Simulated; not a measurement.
# VTe4Mo: further runs on a relaxed guess, part 3 of 3

This session takes a relaxed cell of VTe4Mo and sets out to compute bands, density of states and charges, tighten the relaxation and test it by its phonons.

DFT PBE, scalar-relativistic, plane waves, PAW. The steps go on from the part before.

### 5 Phonons on a q mesh

Contents of input.yaml:

```yaml
crystal:
  lattice:
    - [3.5536366636, -2.89e-08, 0.0]
    - [-1.7768183068, 3.0775396409, 0.0]
    - [0.0, 0.0, 15.3379914585]
  atoms:
    - { symbol: V, position: [0.0, 0.0, 0.0], spin: 0.78 }
    - { symbol: Te, position: [0.6666666667, 0.3333333333, 0.3800818087] }
    - { symbol: Te, position: [0.6666666667, 0.3333333333, 0.8859016241] }
    - { symbol: Te, position: [0.3333333333, 0.6666666667, 0.1140983759] }
    - { symbol: Te, position: [0.3333333333, 0.6666666667, 0.6199181913] }
    - { symbol: Mo, position: [0.0, 0.0, 0.5] }
basis:
  ecutwfc: 420
kpoints:
  mp_grid: { grid: [12, 12, 4] }
hamiltonian:
  xc: pbe
scf:
  occupations: { method: gaussian, width: 0.2 }
output:
  eigenvalues: true
  populations: true
magnetization:
  spin_polarized: true
phonons:
  method: dfpt
  eigenvectors: true
  qmesh: [2, 2, 1]
  temperatures: { t_max: 1000, t_step: 100 }
  qpath:
    path:
      - [[0.0, 0.0, 0.0], [0.5, 0.0, 0.0], [0.33333333, 0.33333333, 0.0], [0.0, 0.0, 0.0], [0.0, 0.0, 0.5], [0.5, 0.0, 0.5], [0.33333333, 0.33333333, 0.5], [0.0, 0.0, 0.5]]
      - [[0.5, 0.0, 0.5], [0.5, 0.0, 0.0]]
      - [[0.33333333, 0.33333333, 0.5], [0.33333333, 0.33333333, 0.0]]
    npoints: 8
```

On the command line:

```bash
$ dft run input.yaml --threads 4 --pin off --max-ram 8192MiB --backend cpu --events-out ev --progress --plain --runs-dir out
```

Output:

```text
Warning: RAYON_NUM_THREADS=4 ignored (pool sized by the plan → 4); use --threads N
Engine: dft, x86_64-unknown-linux-gnu
Pseudopotentials: kind: paw
Pseudopotential: V, paw, valence charge 13, recommended cutoff 420 eV (normal), V.paw
Pseudopotential: Te, paw, valence charge 16, recommended cutoff 420 eV (normal), Te.paw
Pseudopotential: Mo, paw, valence charge 14, recommended cutoff 420 eV (normal), Mo.paw
Functional definition: PBE
  parameter kappa = 0.804
  parameter beta = 0.06672455060314922
  exchange = pbe_x(kappa = kappa, mu = beta*pi^2/3)
  correlation = pbe_c(beta = beta)
Crystal: 6 atoms, lattice volume = 167.743 Å³
Basis set: ecut = 420 eV, 3225 PW (Γ), exchange–correlation on 48×48×216 points (8 copies of the dense FFT grid, shifted against one another)
Bands: 56, of which v1, the nominal top of the filled ones, is band 46 counted from 1 (45 counted from 0)
Symmetry: 12 space group operations
Space group: P-3m1 (ITA 164), of the structure as read, at distance tolerance 5.5e-5 Å
Magnetic group: BNS 164.85 (UNI 1315), of the structure as read, at distance tolerance 5.5e-5 Å
k-points: 69 of 576
Non-local potential: V, projectors of the file, l = 0: 3, l = 1: 2, l = 2: 3, l = 3: 1
Non-local potential: Te, projectors of the file, l = 0: 2, l = 1: 2, l = 2: 2, l = 3: 2
Non-local potential: Mo, projectors of the file, l = 0: 3, l = 1: 2, l = 2: 2, l = 3: 1
PAW form: soft (Blöchl's): semilocal exchange-correlation on the pseudo side does not see the compensation charge
PAW one-centre angular grid: V, 590 points (default); XC on 64 Gauss nodes
PAW one-centre angular grid: Te, 590 points (default); XC on 64 Gauss nodes
PAW one-centre angular grid: Mo, 590 points (default); XC on 64 Gauss nodes
Starting moments: Σ|m| = 0.78 μB on 1 of 6 sites
Initial wavefunctions: pseudopotential atomic-orbital guess
Functional: x = pbe(κ = 0.804, μ = 0.2195149727645171), c = pbe(β = 0.06672455060314922)
SCF 1 converged in 18 iterations: F = -35789.487244 eV  dr2 = 1.01e-8
a single point of the input's cell can leave the moments in the input for a lower state (scf.lower_state_search): this run first made a single point of its cell. This run's own SCFs start from the density of the state that the single point found, with the moments in the input. The single point stayed on the moments in the input.
Initial density: read from a saved state, or passed on in memory by an earlier SCF of this step, an earlier step, the calling program or the single point that the run made first
Stability of the state it starts from, as read at its close in the collinear treatment: not read negative (Ritz values of 1 − χ₀K, real part plus size of imaginary part, from 0.42 to 0.43, by its mixing steps under the symmetry group of the SCF that read it); its run was given moments
Starting moments: Σ|m| = 0.78 μB on 1 of 6 sites; this step starts from the density that it was given
iter 1 solved again at ethr=1.92e-7 eV; its pass at ethr=3.10e-3 eV (dr2=1.74e-4 eV) is discarded
SCF iter   1: F=—  HF=-35789.487244 eV  |F-HF|=—  |Δ(HF+E_count)|=         —  Δρ=6.08e-7 (↑6.08e-7 ↓5.71e-7)  dr2=1.33e-8  dr2_m=8.30e-11  M=0.706 μB ∫|m|=0.952 μB  β_m=0.65  ethr=1.92e-7  ⟨swp⟩=4.0  Hψ=49399  notcnv=0
eigensolver tolerance schedule: the retry pair's looser diagonalisation over-reported the residual by 13127.80 of it (diagonalisation noise at 4.30 of the residual, at the tolerance the schedule requests for it); recorded, not acted on — ethr = c·dr2/N_el stays at c = 1.0e-1
preconditioner: auto → Kerker (q_TF=auto, 2.067 Å⁻¹)  [metal: Δε(μ)=0.049 eV  Ē_g=6.953 eV  σ=0.200 eV  W_gap=0.14  n_scr=16 (ndim 8)  ℏωp=17.0 eV  f_vac=0.120  D(μ)=3.19/eV (n_scr^D=8)]
spin=Collinear: Kerker preconditioning applied to the charge; magnetization (m = ρ↑ − ρ↓) channel mixes plain (no charge-response kernel on spin).
SCF iter   2: F=—  HF=-35789.487244 eV  |F-HF|=—  |Δ(HF+E_count)|=   2.85e-7  Δρ=6.53e-7 (↑6.46e-7 ↓6.53e-7)  dr2=5.97e-9  dr2_m=1.55e-10  M=0.706 μB ∫|m|=0.952 μB  β_m=0.38  ethr=1.46e-11  ⟨swp⟩=3.5  Hψ=20497  notcnv=0
SCF iter   3: F=—  HF=-35789.487244 eV  |F-HF|=—  |Δ(HF+E_count)|=  4.37e-10  Δρ=2.96e-7 (↑2.96e-7 ↓2.74e-7)  dr2=1.69e-9  dr2_m=6.71e-11  M=0.706 μB ∫|m|=0.952 μB  β_m=0.54  ethr=6.56e-12  ⟨swp⟩=2.0  Hψ=8114  notcnv=0
SCF iter   4: F=—  HF=-35789.487244 eV  |F-HF|=—  |Δ(HF+E_count)|=  1.16e-10  Δρ=1.65e-7 (↑1.22e-7 ↓1.65e-7)  dr2=3.48e-10  dr2_m=9.02e-12  M=0.706 μB ∫|m|=0.952 μB  β_m=0.51  ethr=1.86e-12  ⟨swp⟩=2.0  Hψ=9404  notcnv=0
SCF iter   5: F=—  HF=-35789.487244 eV  |F-HF|=—  |Δ(HF+E_count)|=  1.46e-11  Δρ=1.03e-7 (↑9.96e-8 ↓1.03e-7)  dr2=9.52e-11  dr2_m=2.53e-12  M=0.706 μB ∫|m|=0.952 μB  β_m=0.74  ethr=1.00e-12  ⟨swp⟩=1.5  Hψ=8053  notcnv=0
SCF iter   6: F=—  HF=-35789.487244 eV  |F-HF|=—  |Δ(HF+E_count)|=  7.28e-12  Δρ=4.63e-8 (↑4.63e-8 ↓4.42e-8)  dr2=1.89e-11  dr2_m=2.56e-13  M=0.706 μB ∫|m|=0.952 μB  β_m=0.83  ethr=1.00e-12  ⟨swp⟩=1.0  Hψ=7728  notcnv=0
SCF iter   7: F=—  HF=-35789.487244 eV  |F-HF|=—  |Δ(HF+E_count)|=    0.00e0  Δρ=2.45e-8 (↑2.45e-8 ↓1.45e-8)  dr2=7.65e-12  dr2_m=1.45e-13  M=0.706 μB ∫|m|=0.952 μB  β_m=0.89  ethr=1.00e-12  ⟨swp⟩=1.0  Hψ=7728  notcnv=0
SCF iter   8: F=-35789.487244 eV  HF=-35789.487244 eV  |F-HF|=0.00e0  |Δ(HF+E_count)|=    0.00e0  Δρ=1.20e-8 (↑1.20e-8 ↓1.08e-8)  dr2=4.77e-12  dr2_m=4.27e-15  M=0.706 μB ∫|m|=0.952 μB  ethr=1.00e-12  ⟨swp⟩=5.0  Hψ=31613  notcnv=0
SCF 2 converged in 8 iterations: F = -35789.487244 eV  dr2 = 4.77e-12
phonons: the bands overlap, so this run is a metal and interpolates without the dipole-dipole term. If the crystal is really an insulator or semiconductor, its LO-TO splitting is missing
NSCF: frozen V_eff on 69 k-points
WARN: eigensolver did not converge (σ=↑ k=7): 1 band(s) unlocked after 20 sweeps at ethr=1.89e-12 eV (storage-precision floor; scheduled 1.00e-12 eV) (lowest unlocked band 55, counted from 0; max residual 1.10e-5 eV among the unlocked bands, 1.10e-5 eV over every band; other slots of this pass that fall short are told together in one closing line; warning suppressed until the next SCF loop or pass starts)
WARN: eigensolver did not converge in 5 slots of this pass, the one above among them; of largest residual over every band (σ=↑ k=29): 1 band(s) unlocked (lowest unlocked band 55, counted from 0; max residual 3.03e-5 eV among the unlocked bands, 3.03e-5 eV over every band); of lowest unlocked band (σ=↑ k=7): band 55
NSCF: frozen V_eff on 164 k-points
DFPT response loops at q = (0, 0, 0) (fractional): preconditioner auto → Kerker (q_TF=auto, 2.464 Å⁻¹) (partly filled bands, converged f_vac=0.120); β = 1.00, the filter's whole step (`scf.mixing.beta` (0.30) is not read by the response loops under this deck's `scf.mixing.preconditioner`; to damp them name `kerker` or `kerker_dos`, under which they read `scf.mixing.beta`, and type it under 1.00, their step now; both keys bind the ground state too); Broyden in place of MSR1
NSCF: frozen V_eff on 328 k-points
DFPT response loops at q = (0, -0.5, 0) (fractional): mixed as the last ones told, above
phonons.qmesh, q = [0.0000, -0.5000, 0.0000]: its response loops start from zero, take more passes and end by a threshold: the memory limit or budget leaves too little room for the subspace of the ground state's own states beside the solves, or none could be made (phonons.method)
```

It took 36 min on 4 threads of Intel Xeon Platinum 8488C (Sapphire Rapids), shared host.

The run hit its time limit, so its numbers aren't used.

### 6 Linear response at Γ

Changes to input.yaml since step 5:

```diff
@@ -28,9 +28 @@
   eigenvectors: true
-  qmesh: [2, 2, 1]
-  temperatures: { t_max: 1000, t_step: 100 }
-  qpath:
-    path:
-      - [[0.0, 0.0, 0.0], [0.5, 0.0, 0.0], [0.33333333, 0.33333333, 0.0], [0.0, 0.0, 0.0], [0.0, 0.0, 0.5], [0.5, 0.0, 0.5], [0.33333333, 0.33333333, 0.5], [0.0, 0.0, 0.5]]
-      - [[0.5, 0.0, 0.5], [0.5, 0.0, 0.0]]
-      - [[0.33333333, 0.33333333, 0.5], [0.33333333, 0.33333333, 0.0]]
-    npoints: 8
```

On the command line:

```bash
$ dft run input.yaml --threads 4 --pin off --max-ram 8192MiB --backend cpu --events-out ev --progress --plain --runs-dir out
```

Output:

```text
Warning: RAYON_NUM_THREADS=4 ignored (pool sized by the plan → 4); use --threads N
[... 10 set-up lines as earlier in the session ...]
Crystal: 6 atoms, lattice volume = 167.743 Å³
Basis set: ecut = 420 eV, 3225 PW (Γ), exchange–correlation on 48×48×216 points (8 copies of the dense FFT grid, shifted against one another)
Bands: 56, of which v1, the nominal top of the filled ones, is band 46 counted from 1 (45 counted from 0)
[... 2 set-up lines as earlier in the session ...]
Magnetic group: BNS 164.85 (UNI 1315), of the structure as read, at distance tolerance 5.5e-5 Å
k-points: 69 of 576
[... 7 set-up lines as earlier in the session ...]
Starting moments: Σ|m| = 0.78 μB on 1 of 6 sites
[... 2 set-up lines as earlier in the session ...]
SCF 1 converged in 18 iterations: F = -35789.487244 eV  dr2 = 1.01e-8
a single point of the input's cell can leave the moments in the input for a lower state (scf.lower_state_search): this run first made a single point of its cell. This run's own SCFs start from the density of the state that the single point found, with the moments in the input. The single point stayed on the moments in the input.
k-points: 164 of 576 (irreducible under 2 space group operations, time reversal used)
[... 1 set-up line as earlier in the session ...]
Stability of the state it starts from, as read at its close in the collinear treatment: not read negative (Ritz values of 1 − χ₀K, real part plus size of imaginary part, from 0.42 to 0.43, by its mixing steps under the symmetry group of the SCF that read it); its run was given moments
Starting moments: Σ|m| = 0.78 μB on 1 of 6 sites; this step starts from the density that it was given
iter 1 solved again at ethr=1.92e-7 eV; its pass at ethr=3.10e-3 eV (dr2=1.74e-4 eV) is discarded
SCF iter   1: F=—  HF=-35789.487247 eV  |F-HF|=—  |Δ(HF+E_count)|=         —  Δρ=6.09e-7 (↑6.09e-7 ↓5.70e-7)  dr2=1.32e-8  dr2_m=8.25e-11  M=0.706 μB ∫|m|=0.952 μB  β_m=0.65  ethr=1.92e-7  ⟨swp⟩=4.0  Hψ=117911  notcnv=0
eigensolver tolerance schedule: the retry pair's looser diagonalisation over-reported the residual by 13165.81 of it (diagonalisation noise at 4.38 of the residual, at the tolerance the schedule requests for it); recorded, not acted on — ethr = c·dr2/N_el stays at c = 1.0e-1
preconditioner: auto → Kerker (q_TF=auto, 2.067 Å⁻¹)  [metal: Δε(μ)=0.049 eV  Ē_g=6.953 eV  σ=0.200 eV  W_gap=0.14  n_scr=16 (ndim 8)  ℏωp=17.0 eV  f_vac=0.120  D(μ)=3.19/eV (n_scr^D=8)]
spin=Collinear: Kerker preconditioning applied to the charge; magnetization (m = ρ↑ − ρ↓) channel mixes plain (no charge-response kernel on spin).
SCF iter   2: F=—  HF=-35789.487244 eV  |F-HF|=—  |Δ(HF+E_count)|=   3.46e-6  Δρ=6.57e-7 (↑6.43e-7 ↓6.57e-7)  dr2=6.07e-9  dr2_m=1.52e-10  M=0.706 μB ∫|m|=0.952 μB  β_m=0.38  ethr=1.46e-11  ⟨swp⟩=3.5  Hψ=48495  notcnv=0
SCF iter   3: F=—  HF=-35789.487244 eV  |F-HF|=—  |Δ(HF+E_count)|=  4.58e-10  Δρ=3.06e-7 (↑3.06e-7 ↓2.83e-7)  dr2=1.69e-9  dr2_m=7.55e-11  M=0.706 μB ∫|m|=0.952 μB  β_m=0.55  ethr=6.67e-12  ⟨swp⟩=2.0  Hψ=19227  notcnv=0
SCF iter   4: F=—  HF=-35789.487244 eV  |F-HF|=—  |Δ(HF+E_count)|=  1.24e-10  Δρ=1.61e-7 (↑1.25e-7 ↓1.61e-7)  dr2=3.39e-10  dr2_m=6.00e-12  M=0.706 μB ∫|m|=0.952 μB  β_m=0.51  ethr=1.86e-12  ⟨swp⟩=2.0  Hψ=22413  notcnv=0
SCF iter   5: F=—  HF=-35789.487244 eV  |F-HF|=—  |Δ(HF+E_count)|=  1.46e-11  Δρ=1.03e-7 (↑1.00e-7 ↓1.03e-7)  dr2=1.02e-10  dr2_m=1.58e-12  M=0.706 μB ∫|m|=0.952 μB  β_m=0.74  ethr=1.00e-12  ⟨swp⟩=1.5  Hψ=18779  notcnv=0
SCF iter   6: F=—  HF=-35789.487244 eV  |F-HF|=—  |Δ(HF+E_count)|=  7.28e-12  Δρ=4.80e-8 (↑4.80e-8 ↓4.30e-8)  dr2=2.04e-11  dr2_m=1.79e-13  M=0.706 μB ∫|m|=0.952 μB  β_m=0.84  ethr=1.00e-12  ⟨swp⟩=1.0  Hψ=18368  notcnv=0
SCF iter   7: F=—  HF=-35789.487244 eV  |F-HF|=—  |Δ(HF+E_count)|=  1.46e-11  Δρ=2.31e-8 (↑2.31e-8 ↓1.77e-8)  dr2=1.07e-11  dr2_m=5.67e-14  M=0.706 μB ∫|m|=0.952 μB  β_m=0.92  ethr=1.00e-12  ⟨swp⟩=1.0  Hψ=18368  notcnv=0
SCF iter   8: F=—  HF=-35789.487244 eV  |F-HF|=—  |Δ(HF+E_count)|=  7.28e-12  Δρ=1.76e-8 (↑1.76e-8 ↓1.43e-8)  dr2=9.09e-12  dr2_m=5.06e-14  M=0.706 μB ∫|m|=0.952 μB  β_m=0.78  ethr=1.00e-12  ⟨swp⟩=1.0  Hψ=18368  notcnv=0
SCF iter   9: F=—  HF=-35789.487244 eV  |F-HF|=—  |Δ(HF+E_count)|=  7.28e-12  Δρ=2.63e-8 (↑2.63e-8 ↓2.25e-8)  dr2=1.17e-11  dr2_m=7.81e-15  M=0.706 μB ∫|m|=0.952 μB  β_m=0.86  ethr=1.00e-12  ⟨swp⟩=1.0  Hψ=18368  notcnv=0
SCF iter  10: F=-35789.487244 eV  HF=-35789.487244 eV  |F-HF|=0.00e0  |Δ(HF+E_count)|=    0.00e0  Δρ=1.51e-8 (↑1.51e-8 ↓1.34e-8)  dr2=4.97e-12  dr2_m=1.83e-15  M=0.706 μB ∫|m|=0.952 μB  ethr=1.00e-12  ⟨swp⟩=3.4  Hψ=59089  notcnv=0
SCF 2 converged in 10 iterations: F = -35789.487244 eV  dr2 = 4.97e-12
DFPT response loops at Γ: preconditioner auto → Kerker (q_TF=auto, 2.464 Å⁻¹) (partly filled bands, converged f_vac=0.120); β = 1.00, the filter's whole step (`scf.mixing.beta` (0.30) is not read by the response loops under this deck's `scf.mixing.preconditioner`; to damp them name `kerker` or `kerker_dos`, under which they read `scf.mixing.beta`, and type it under 1.00, their step now; both keys bind the ground state too); Broyden in place of MSR1
the response loops of the zone centre start from zero, take more passes and end by a threshold: the memory limit or budget leaves too little room for the subspace of the ground state's own states beside the solves, or none could be made (phonons.method)
```

Wall time 12 min (4 threads of Intel Xeon Platinum 8488C (Sapphire Rapids), shared host).

Time ran out before the run ended; nothing from it is used below.

### 7 Summary of results

This closing draws on all 3 parts.

```
                 quantity                                   value
                      gap                            none (metal)
states at the Fermi level                    2.16 per eV per cell
            Bader charges  V +1.02, Te -0.52 to -0.31, Mo +0.64 e
```

**Reading.** Bands cross the Fermi level: a metal at this level of theory. Of the projected weight within 0.25 eV of the Fermi level, the largest part is V 3d (49 %) and Te 5p (26 %). Bader charges go up to 1.0 e. These runs have no spin-orbit coupling; with Te it would split and shift bands. Layers here are held mostly by dispersion, which this level lacks, so their spacing and the stiffness across them are unreliable there. Other magnetic orders were not searched.
